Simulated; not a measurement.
# K2C: from a guess to a relaxed structure, part 2 of 3

Where does this trial cell of K2C go when cell and atoms are let free?

DFT PBE, scalar-relativistic, plane waves, PAW. The steps go on from the part before.

### 5 Full relaxation

The end of the coarse run is made exact in the group found at a tolerance of 0.06 Å and reduced to its primitive cell, now 3 atoms.

Contents of input.yaml:

```yaml
crystal:
  lattice:
    - [5.0080930046, 0.0, 0.0]
    - [0.0, 5.0080930046, 0.0]
    - [0.0, 0.0, 3.8228762399]
  atoms:
    - { symbol: K, position: [0.0, 0.5, 0.5] }
    - { symbol: K, position: [0.5, 0.0, 0.5] }
    - { symbol: C, position: [0.5, 0.5, 0.0], spin: 1.99 }
basis:
  ecutwfc: 420
kpoints:
  mp_grid: { grid: [10, 10, 12] }
hamiltonian:
  xc: pbe
scf:
  occupations: { method: gaussian, width: 0.1 }
output:
  forces: true
  stress: true
  eigenvalues: true
  populations: true
  write_density: true
  write_potential: true
  elf: true
  volumetric_format: npy
magnetization:
  spin_polarized: true
relax:
  adjacent_minimum: "off"
  f_tol: 0.01
  max_steps: 80
  cell: { stress_tol: 0.05 }
```

Run with:

```console
$ dft run input.yaml --threads 1 --pin off --max-ram 2560MiB --backend cpu --events-out ev --progress --plain --runs-dir out
```

The log of the run:

```text
Warning: RAYON_NUM_THREADS=1 ignored (pool sized by the plan → 1); use --threads N
Engine: dft, x86_64-unknown-linux-gnu
Pseudopotentials: kind: paw
Pseudopotential: K, paw, valence charge 9, recommended cutoff 420 eV (normal), K.paw
Pseudopotential: C, paw, valence charge 4, recommended cutoff 420 eV (normal), C.paw
Functional definition: PBE
  parameter kappa = 0.804
  parameter beta = 0.06672455060314922
  exchange = pbe_x(kappa = kappa, mu = beta*pi^2/3)
  correlation = pbe_c(beta = beta)
Crystal: 3 atoms, lattice volume = 95.882 Å³
Basis set: ecut = 420 eV, 1905 PW (Γ), exchange–correlation on 72×72×54 points (8 copies of the dense FFT grid, shifted against one another)
Bands: 16, of which v1, the nominal top of the filled ones, is band 11 counted from 1 (10 counted from 0)
Symmetry: 16 space group operations
Space group: P4/mmm (ITA 123), of the structure as read, at distance tolerance 4.6e-5 Å
Magnetic group: BNS 123.339 (UNI 999), of the structure as read, at distance tolerance 4.6e-5 Å
k-points: 147 of 1200
Non-local potential: K, projectors of the file, l = 0: 3, l = 1: 2, l = 2: 2
Non-local potential: C, projectors of the file, l = 0: 2, l = 1: 2, l = 2: 1
PAW form: soft (Blöchl's): semilocal exchange-correlation on the pseudo side does not see the compensation charge
PAW one-centre angular grid: K, 110 points (default); XC on 64 Gauss nodes
PAW one-centre angular grid: C, 110 points (default); XC on 64 Gauss nodes
Initial density: superposition of atomic densities (chi_scale 0.1, normalization cell, long waves kept (reshape's long-wave potential 0.01 eV rms))
Starting moments: Σ|m| = 1.99 μB on 1 of 3 sites
Initial wavefunctions: pseudopotential atomic-orbital guess
Functional: x = pbe(κ = 0.804, μ = 0.2195149727645171), c = pbe(β = 0.06672455060314922)
iter 1 solved again at ethr=2.02e-3 eV; its pass at ethr=3.10e-3 eV (dr2=4.45e-1 eV) is discarded
SCF iter   1: F=—  HF=-3322.113903 eV  |F-HF|=—  |Δ(HF+E_count)|=         —  Δρ=9.58e-3 (↑9.58e-3 ↓6.02e-3)  dr2=4.40e-1  dr2_m=1.65e-2  M=2.022 μB ∫|m|=2.209 μB  β_m=1.00  ethr=2.02e-3  ⟨swp⟩=1.0  Hψ=31895  notcnv=0
preconditioner: auto → Kerker (q_TF=auto, 2.135 Å⁻¹)  [metal: Δε(μ)=0.021 eV  Ē_g=14.107 eV  σ=0.100 eV  W_gap=0.12  n_scr=18 (ndim 8)  ℏωp=16.1 eV  f_vac=0.000  D(μ)=0.93/eV (n_scr^D=4)]
spin=Collinear: Kerker preconditioning applied to the charge; magnetization (m = ρ↑ − ρ↓) channel mixes plain (no charge-response kernel on spin).
SCF iter   2: F=—  HF=-3322.115304 eV  |F-HF|=—  |Δ(HF+E_count)|=   1.40e-3  Δρ=6.53e-3 (↑6.53e-3 ↓4.18e-3)  dr2=2.68e-1  dr2_m=2.34e-3  M=2.012 μB ∫|m|=2.264 μB  β_m=1.00  ethr=2.00e-3  ⟨swp⟩=2.0  Hψ=6209  notcnv=0
SCF iter   3: F=—  HF=-3322.082321 eV  |F-HF|=—  |Δ(HF+E_count)|=   3.30e-2  Δρ=2.60e-3 (↑2.60e-3 ↓2.05e-3)  dr2=3.19e-2  dr2_m=9.94e-4  M=2.028 μB ∫|m|=2.342 μB  β_m=1.00  ethr=1.22e-3  ⟨swp⟩=3.1  Hψ=9020  notcnv=0  defer=1
SCF iter   4: F=—  HF=-3322.089362 eV  |F-HF|=—  |Δ(HF+E_count)|=   7.04e-3  Δρ=1.78e-3 (↑1.58e-3 ↓1.78e-3)  dr2=9.47e-3  dr2_m=3.90e-4  M=2.031 μB ∫|m|=2.391 μB  β_m=1.00  ethr=1.45e-4  ⟨swp⟩=2.0  Hψ=6305  notcnv=0  defer=35
SCF iter   5: F=—  HF=-3322.093581 eV  |F-HF|=—  |Δ(HF+E_count)|=   4.22e-3  Δρ=8.53e-4 (↑8.53e-4 ↓6.07e-4)  dr2=2.19e-3  dr2_m=1.48e-4  M=2.027 μB ∫|m|=2.410 μB  β_m=0.30  ethr=4.30e-5  ⟨swp⟩=2.4  Hψ=7812  notcnv=0  defer=35
Mixer restart at iter 5: flushing history
spin-set hold released at iteration 5 (site moments contracting): the magnetisation degrees of freedom join the quasi-Newton model from the next iteration; the mixer history was flushed
SCF iter   6: F=—  HF=-3322.095192 eV  |F-HF|=—  |Δ(HF+E_count)|=   1.61e-3  Δρ=5.79e-4 (↑5.79e-4 ↓5.11e-4)  dr2=1.15e-3  dr2_m=9.03e-5  M=2.027 μB ∫|m|=2.415 μB  β_m=0.65  ethr=9.95e-6  ⟨swp⟩=1.1  Hψ=4870  notcnv=0  defer=35
SCF iter   7: F=—  HF=-3322.097374 eV  |F-HF|=—  |Δ(HF+E_count)|=   2.18e-3  Δρ=2.24e-4 (↑1.74e-4 ↓2.24e-4)  dr2=1.72e-4  dr2_m=1.49e-5  M=2.026 μB ∫|m|=2.429 μB  β_m=0.82  ethr=5.22e-6  ⟨swp⟩=2.0  Hψ=5808  notcnv=0  defer=35
SCF iter   8: F=—  HF=-3322.097552 eV  |F-HF|=—  |Δ(HF+E_count)|=   1.78e-4  Δρ=1.05e-4 (↑5.24e-5 ↓1.05e-4)  dr2=4.26e-5  dr2_m=2.01e-6  M=2.025 μB ∫|m|=2.434 μB  β_m=0.91  ethr=7.83e-7  ⟨swp⟩=2.0  Hψ=6158  notcnv=0  defer=36
SCF iter   9: F=—  HF=-3322.097582 eV  |F-HF|=—  |Δ(HF+E_count)|=   2.94e-5  Δρ=2.54e-5 (↑2.54e-5 ↓2.52e-5)  dr2=7.39e-6  dr2_m=4.00e-8  M=2.025 μB ∫|m|=2.436 μB  β_m=0.96  ethr=1.93e-7  ⟨swp⟩=2.0  Hψ=6324  notcnv=0  defer=36
SCF iter  10: F=—  HF=-3322.097583 eV  |F-HF|=—  |Δ(HF+E_count)|=   1.44e-6  Δρ=8.63e-6 (↑8.63e-6 ↓6.81e-6)  dr2=2.31e-7  dr2_m=2.24e-8  M=2.025 μB ∫|m|=2.436 μB  β_m=0.98  ethr=3.36e-8  ⟨swp⟩=2.0  Hψ=5654  notcnv=0  defer=37
iter 11 did not close the SCF: its close was put off until two iterations running show no level that it waits for move by more than its bar (scf_convergence_deferred on its scf_iter line)
SCF iter  11: F=-3322.097583 eV  HF=-3322.097583 eV  |F-HF|=2.05e-8  |Δ(HF+E_count)|=   1.97e-7  Δρ=3.07e-6 (↑3.07e-6 ↓2.14e-6)  dr2=3.09e-8  dr2_m=1.95e-9  M=2.025 μB ∫|m|=2.435 μB  β_m=0.99  ethr=4.55e-10  ⟨swp⟩=9.0  Hψ=29800  notcnv=0
iter 12 did not close the SCF: its close was put off until two iterations running show no level that it waits for move by more than its bar (scf_convergence_deferred on its scf_iter line)
SCF iter  12: F=-3322.097583 eV  HF=-3322.097583 eV  |F-HF|=1.93e-9  |Δ(HF+E_count)|=   3.15e-8  Δρ=7.16e-7 (↑6.94e-7 ↓7.16e-7)  dr2=3.02e-9  dr2_m=7.55e-11  M=2.025 μB ∫|m|=2.435 μB  β_m=0.99  ethr=1.40e-10  ⟨swp⟩=4.8  Hψ=23250  notcnv=0
SCF iter  13: F=-3322.097583 eV  HF=-3322.097583 eV  |F-HF|=1.88e-10  |Δ(HF+E_count)|=   2.63e-9  Δρ=2.60e-7 (↑2.60e-7 ↓2.43e-7)  dr2=3.49e-10  dr2_m=1.85e-11  M=2.025 μB ∫|m|=2.435 μB  ethr=1.37e-11  ⟨swp⟩=4.0  Hψ=20514  notcnv=0
SCF 1 converged in 13 iterations: F = -3322.097583 eV  dr2 = 3.49e-10
relax step   1: F+E_penalty+E_count = -3322.09758342 eV  Δ(F+E_penalty+E_count) = +0.000e0 eV  max|allowed force component| = 1.236e-29 eV/Å  Δτ_max = 0.0000 Å  P = +0.222 GPa  Ω = 95.882 Å³  (13 SCF iters, dr2 threshold 1.00e-7 eV, accepted)
[... 15 lines left out ...]
relax step   2: F+E_penalty+E_count = -3322.09821776 eV  Δ(F+E_penalty+E_count) = -6.343e-4 eV  max|allowed force component| = 2.104e-30 eV/Å  Δτ_max = 0.0000 Å  P = +0.106 GPa  Ω = 96.752 Å³  energy of the carried Pulay correction = -2.651e-4 eV  (6 SCF iters, dr2 threshold 1.41e-7 eV, accepted)
[... 12 lines left out ...]
relax step   3: F+E_penalty+E_count = -3322.09826615 eV  Δ(F+E_penalty+E_count) = -4.839e-5 eV  max|allowed force component| = 1.214e-28 eV/Å  Δτ_max = 0.0000 Å  P = +0.003 GPa  Ω = 97.575 Å³  energy of the carried Pulay correction = -5.126e-4 eV  (6 SCF iters, dr2 threshold 3.75e-8 eV, accepted)
[... 12 lines left out ...]
relax step   4: F+E_penalty+E_count = -3322.09881854 eV  Δ(F+E_penalty+E_count) = -5.524e-4 eV  max|allowed force component| = 1.182e-28 eV/Å  Δτ_max = 0.0000 Å  P = +0.010 GPa  Ω = 97.575 Å³  stress off target by 1.20e-2 GPa  SCF on the basis re-selected at this cell (its energy is not comparable with the rows above)  (6 SCF iters)
basis re-selected at this cell: Δ(F+E_penalty+E_count) = -5.524e-4 eV, ΔP = +0.008 GPa vs the last step (what re-selecting the basis moved, of the pressure what is left beyond the Pulay correction that the steps carried, after the strain that the cell walked since its last selection, with what the two solves' SCF thresholds leave and, on support functions, any second-order correction that the steps lacked; it is no measure of the basis error at this ecutwfc). This SCF's stress stands 1.20e-2 GPa from its target on what of the cell is left free (relax.cell.stress_tol is 5.00e-2 GPa) and its largest allowed force component is 1.18e-28 eV/Å (relax.f_tol is 1.00e-2 eV/Å): within both
SCF converged after 6 iterations
Magnetization: 2.0271 μB (12.0135 up, 9.9865 down)
Absolute magnetization: 2.4458 μB (∫|ρ↑−ρ↓|, with the PAW one-centre terms)
Spin contamination: 0.1798 ħ² per cell (⟨S²⟩ above its minimum at these occupations)
Per-site moments (μB) at R_I (Å): [(0.02231316976905815, 1.3069678405458687), (0.02231316976905856, 1.3069678405458687), (1.820674753537356, 1.3069678405458687)]
Free energy (F): -3322.098819 eV
Harris-Foulkes:  -3322.098819 eV  (|F-HF|=7.28e-12)
Internal energy: -3322.094237 eV  (E = F + TS)
E sigma→0 (E₀):  -3322.096528 eV
Entropy (-TS):   -0.004582 eV (-1.527 meV/atom)
Fermi energy:    3.880905 eV
--- Per-component energies (eV) ---
  E_band       = -238.555882
  E_kinetic    = 587.087502
  E_local      = -1365.288369  (includes V_loc(G=0)·N_el)
  E_nonlocal   = 53.793139
  E_hartree    = 466.995747
  E_xc         = -315.314552
  E_vxc        = -385.128409  (∫ρ·V_xc dr)
  E_paw        = -1661.701684  (= ΣΔE_a)
  E_vpaw       = -63.011195  (= ΣTr[D̂ρ^β])
  E_aug_tail   = -0.000003  (compensation charges beyond the density's cutoff)
  E_ewald      = -1087.666016
  E_smearing   = -0.004582  (= −TS)
  E_closure    = 0.000000  (closes the sum)
  Σ components = -3322.098819   (vs F -3322.098819, Δ=0.00e0)
--- Forces (eV/Å), atoms counted from 1 ---
  atom   1  K     -0.00000000     0.00000000     0.00000000
  atom   2  K     -0.00000000    -0.00000000     0.00000000
  atom   3  C     -0.00000000    -0.00000000    -0.00000000
  max |Σ_I F_I| component: 3.56e-28 eV/Å
--- Stress (GPa, compression-positive) ---
        0.011963       0.000000       0.000000
        0.000000       0.011963      -0.000000
        0.000000      -0.000000       0.007312
  P = ⅓ Tr σ = 0.0104 GPa (0.104 kbar)
--- Band table (eV; the first three rows and the last of 294) ---
  k-point 0 ↑: bands = ["-27.4870", "-27.4038", "-11.1908", "-11.1908", "-10.8356", "-10.7652", "-10.7652", "-10.7391", "-5.6410", "2.8000", "2.8000", "3.5324", "3.5582", "7.3943", "7.6210", "7.7000"]
  k-point 1 ↑: bands = ["-27.4857", "-27.4027", "-11.1882", "-11.1882", "-10.8569", "-10.7635", "-10.7635", "-10.7538", "-5.6104", "2.7789", "2.7789", "3.2945", "3.6929", "7.5132", "7.6588", "7.8361"]
  k-point 2 ↑: bands = ["-27.4823", "-27.3997", "-11.1811", "-11.1811", "-10.9141", "-10.7938", "-10.7587", "-10.7587", "-5.5257", "2.7214", "2.7214", "2.8504", "3.9329", "7.6922", "7.7666", "8.2356"]
  k-point 146 ↓: bands = ["-27.4122", "-27.4122", "-11.3163", "-11.0838", "-11.0046", "-11.0046", "-10.8286", "-10.6017", "-2.8958", "4.3396", "4.6861", "4.6861", "4.9490", "7.3405", "7.4448", "7.4448"]
--- Relaxed structure (3 steps of the walk, 3 accepted, 1 SCFs on fresh bases) ---
  F+E_penalty+E_count = -3322.09881854 eV   max|allowed force component| = 1.182e-28 eV/Å   (the final SCF, on the basis selected at the relaxed cell)
  cell:  # Å, volume = 97.5751 Å³
    - [5.041208993663589, 1.0536698153872822e-34, 0.0]
    - [1.0536698153872822e-34, 5.041208993663589, 0.0]
    - [0.0, 0.0, 3.8394557775248495]
  atoms:
    - { symbol: K, position: [-1.0014675364258764e-36, 0.5, 0.5000000000000001] }
    - { symbol: K, position: [0.5, 2.128118514904976e-37, 0.5000000000000001] }
    - { symbol: C, position: [0.5, 0.5, 0.0] }
--- Löwdin populations: 3 sites ---
  site symbol       q [e]    m [muB]
     0      K      8.4333    -0.1279
     1      K      8.4333    -0.1279
     2      C      4.9670     2.2609
  spilling = 0.007558 (of n_electrons = 22.000000)
```

Run time: 3.9 min. Hardware: 1 thread of Intel Xeon at 2.50GHz (Skylake/Cascade Lake), shared host; peak memory 0.65 GiB.

The steps of the relaxation:

| step | E - E(step 1) (eV/cell) | largest force component (eV/Å) | pressure (GPa) | volume (Å³) |
| --- | --- | --- | --- | --- |
| 1 | 0.0000 | 0.0000 | 0.22 | 95.88 |
| 2 | -0.0006 | 0.0000 | 0.11 | 96.75 |
| 3 | -0.0007 | 0.0000 | 0.00 | 97.58 |
| 4 | -0.0012 | 0.0000 | 0.01 | 97.58 |

Step 1 is the start. Step 4 repeats the geometry before it on a plane-wave basis chosen anew for that cell, so its energy need not be comparable with the rows above.

|  | before | after | change |
| --- | --- | --- | --- |
| a (Å) | 5.008 | 5.041 | +0.7 % |
| b (Å) | 5.008 | 5.041 | +0.7 % |
| c (Å) | 3.823 | 3.839 | +0.4 % |
| volume (Å³/atom) | 31.96 | 32.53 | +1.8 % |
| shortest distance (Å) | 3.150 | 3.168 | +0.6 % |
| space group (0.01 Å) | P4/mmm | P4/mmm | same |

The run keeps the 16 symmetry operations of the start, so it could not have lowered the symmetry.

By site:

| atom | moment in the atom's sphere (μB) | Löwdin electrons |
| --- | --- | --- |
| K1 | 0.02 | 8.43 |
| K2 | 0.02 | 8.43 |
| C3 | 1.82 | 4.97 |

The Löwdin counts miss 0.17 of the 22 electrons, which the atomic orbitals do not span, so they are no charges.

Density in a lattice plane of the grid's cell (edges 5.04 and 3.84 Å, at 0.500 of the third edge), which holds K and C.

Values in e/Å³, 10 rows by 12 columns:
```
0.04 0.04 0.05 0.12 0.39 1.10 1.55 1.10 0.39 0.12 0.05 0.04
0.19 0.13 0.07 0.08 0.20 0.45 0.63 0.45 0.20 0.08 0.07 0.13
1.33 0.81 0.22 0.07 0.09 0.15 0.18 0.15 0.09 0.07 0.22 0.81
3.87 2.69 0.68 0.10 0.05 0.06 0.06 0.06 0.05 0.10 0.68 2.69
4.12 3.65 1.02 0.13 0.04 0.04 0.04 0.04 0.04 0.13 1.02 3.65
3.87 2.69 0.68 0.10 0.05 0.06 0.06 0.06 0.05 0.10 0.68 2.69
1.33 0.81 0.22 0.07 0.09 0.15 0.18 0.15 0.09 0.07 0.22 0.81
0.19 0.13 0.07 0.08 0.20 0.45 0.63 0.45 0.20 0.08 0.07 0.13
0.04 0.04 0.05 0.12 0.39 1.10 1.55 1.10 0.39 0.12 0.05 0.04
0.02 0.03 0.05 0.14 0.51 1.40 1.49 1.40 0.51 0.14 0.05 0.03
```
Columns run along the first of these edges and rows up along the second, over one cell in 12 and 10 even steps from the bottom left corner. Atoms in the plane (fractional): K at (1.00, 0.50), C at (0.50, 0.00).

ELF in the same plane.

Ten even steps from ' ' (0.02) to '@' (0.87):
```
        ..==##%%@@@@%%++--++%%@@@@%%##==..      
          ::++%%@@@@@@%%%%%%@@@@@@%%++::        
----::      ::**%%@@@@@@@@@@@@@@%%**::      ::--
%%%%**--..    --**%%@@@@@@@@@@%%**--    ..--**%%
@@@@@@##==..  ..--++####%%####++--..  ..==##@@@@
@@@@@@@@##--    ..::--======--::..    --##@@@@@@
##%%@@@@%%++..      ..........      ..++%%@@@@%%
++##@@@@@@**::                      ::**@@@@@@##
##%%@@@@%%++..      ..........      ..++%%@@@@%%
@@@@@@@@##--    ..::--======--::..    --##@@@@@@
@@@@@@##==..  ..--++####%%####++--..  ..==##@@@@
%%%%**--..    --**%%@@@@@@@@@@%%**--    ..--**%%
----::      ::**%%@@@@@@@@@@@@@@%%**::      ::--
          ::++%%@@@@@@%%%%%%@@@@@@%%++::        
        ..==##%%@@@@%%++--++%%@@@@%%##==..      
      ..::++##@@@@@@##::  ::##@@@@@@##++::..    
```
Columns run along the first of these edges and rows up along the second, over one cell in 24 and 16 even steps from the bottom left corner. Atoms in the plane (fractional): K at (1.00, 0.50), C at (0.50, 0.00).

Both are smooth fields of the valence electrons: close to the nuclei they are not physical.

Spin density (up less down) in a lattice plane of the grid's cell (edges 5.04 and 3.84 Å, at 0.500 of the third edge), which holds K and C.

Ten even steps from ' ' (0.00 e/Å³) to '@' (0.94 e/Å³):
```
              ....--++%%@@%%++--....            
                ..::==++**++==::..              
                ....::------::....              
                    ..........                  
                                                
                                                
                                                
                                                
                                                
                                                
                                                
                    ..........                  
                ....::------::....              
                ..::==++**++==::..              
              ....--++%%@@%%++--....            
              ..::==**@@@@@@**==::..            
```
Columns run along the first of these edges and rows up along the second, over one cell in 24 and 16 even steps from the bottom left corner. Atoms in the plane (fractional): K at (1.00, 0.50), C at (0.50, 0.00).

Maxima of ELF outside the ion cores: 0.88 in the shell around C, 0.8 Å from C.

[end of part 2 of 3]
